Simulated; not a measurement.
# N2 (nitrogen) at wB97X/def2-TZVPPD

What is the electronic atomisation energy of N2 (nitrogen) at wB97X/def2-TZVPPD? 

The results are computed with an electronic-structure code.

15 further runs of the same task are left out: 15 set aside as unsound or not needed.

**1. The structure to begin with**

N2: 2 atoms, total charge 0, spin state singlet. As SMILES, `N#N`. The coordinates come from a PBE0-D4/def2-TZVP relaxation.

Bond lengths: N1–N2 1.090 Å.

**2. The energy at wB97X/def2-TZVPPD**

in.yaml reads:

```yaml
basis:
  gaussian:
    orbitals: def2-TZVPPD.json
crystal:
  periodic: [false, false, false]
  atoms:
    - {symbol: "N", position_ang: [0.465500, -0.150300, 0.239800]}
    - {symbol: "N", position_ang: [-0.465500, 0.150300, -0.239800]}
total_charge: 0
hamiltonian:
  xc: {name: wB97X}
accuracy: high
output: {orbitals: {seedname: orbitals}}
```

The basis set def2-TZVPPD is read from a file made from the Basis Set Exchange's data (not shown).

Started as:

```sh
$ dft run in.yaml --threads 1 --pin off --max-ram 3480MiB --events-out events.jsonl --progress --plain --runs-dir runs
```

Log:

```text
Warning: RAYON_NUM_THREADS=1 ignored (pool sized by the plan → 1); use --threads N
Functional definition: wB97X
  name "wB97X"
  parameter omega = 0.3/bohr
  parameter cx = 0.157706
  parameter cx1 = 0.726479
  parameter cx2 = 1.04760
  parameter cx3 = -5.70635
  parameter cx4 = 13.2794
  parameter css1 = -4.33879
  parameter css2 = 18.2308
  parameter css3 = -31.7430
  parameter css4 = 17.2901
  parameter cos1 = 2.37031
  parameter cos2 = -11.3995
  parameter cos3 = 6.58405
  parameter cos4 = -3.78132
  exchange = spin_sum(e_x_unif_sr(omega)*poly(b97_u_x, 1 - cx, cx1, cx2, cx3, cx4)) + cx*exact_x_sr(omega)
      + exact_x_lr(omega)
  correlation = spin_sum(e_c_pw_same_spin*poly(b97_u_same, 1, css1, css2, css3, css4))
      + integral(e_c_pw_opposite_spin*poly(b97_u_opposite, 1, cos1, cos2, cos3, cos4))
1022 factors; integrals over basis functions are off by at most 3.0e-9 eV
206 factors; integrals over basis functions are off by at most 9.4e-10 eV
mean field evaluation 1: about -2980.4219 eV, gradient 1.6e1 eV
mean field evaluation 2: about -2980.8057 eV, gradient 6.3e0 eV
mean field evaluation 4: about -2980.8701 eV, gradient 6.2e-1 eV
mean field evaluation 8: about -2980.8749 eV, gradient 2.1e-3 eV
mean field evaluation 16: about -2980.8749 eV, gradient 9.9e-8 eV
mean field -2980.87485683 eV, -109.5451304788 hartree, gradient 9.9e-8 eV, S^2 0.000000; 0 other end points of the search recorded, 0 dependent functions left out
reference -2980.87485473 eV, -109.5451304018 hartree; 7, 7 occupied and 67, 67 virtual orbitals, 1022 factors
Total energy: -2980.87485473 eV, -109.5451304018 hartree
```

Run time: 4.2 s. Hardware: 1 thread of Arm Neoverse V1, shared host; peak memory 0.18 GiB.

**3. The N atom**

job.yaml reads:

```yaml
basis:
  gaussian: {orbitals: def2-TZVPPD.json}
crystal:
  periodic: [false, false, false]
  atoms:
    - {symbol: N, position_ang: [0.000000, 0.000000, 0.000000]}
magnetization: {spin_polarized: true, initial_magnetization: 3}
hamiltonian: {xc: {name: wB97X}}
accuracy: high
```

The basis set def2-TZVPPD is read from a file made from the Basis Set Exchange's data (not shown).

Run the same way, it converges to -54.59165 Eh (log not shown).

**4. Outcome**

Level: wB97X/def2-TZVPPD.

```
                     quantity          value
       molecule: total energy  -109.54513 Eh
        molecule: HOMO energy      -14.88 eV
        molecule: LUMO energy        2.03 eV
      molecule: HOMO–LUMO gap       16.91 eV
         N atom: total energy   -54.59165 Eh
                 N atom: ⟨S²⟩          3.757
electronic atomisation energy       9.846 eV
```

Taking the molecule apart into free atoms costs 9.85 eV (950 kJ/mol), before zero-point energy and without spin-orbit coupling.
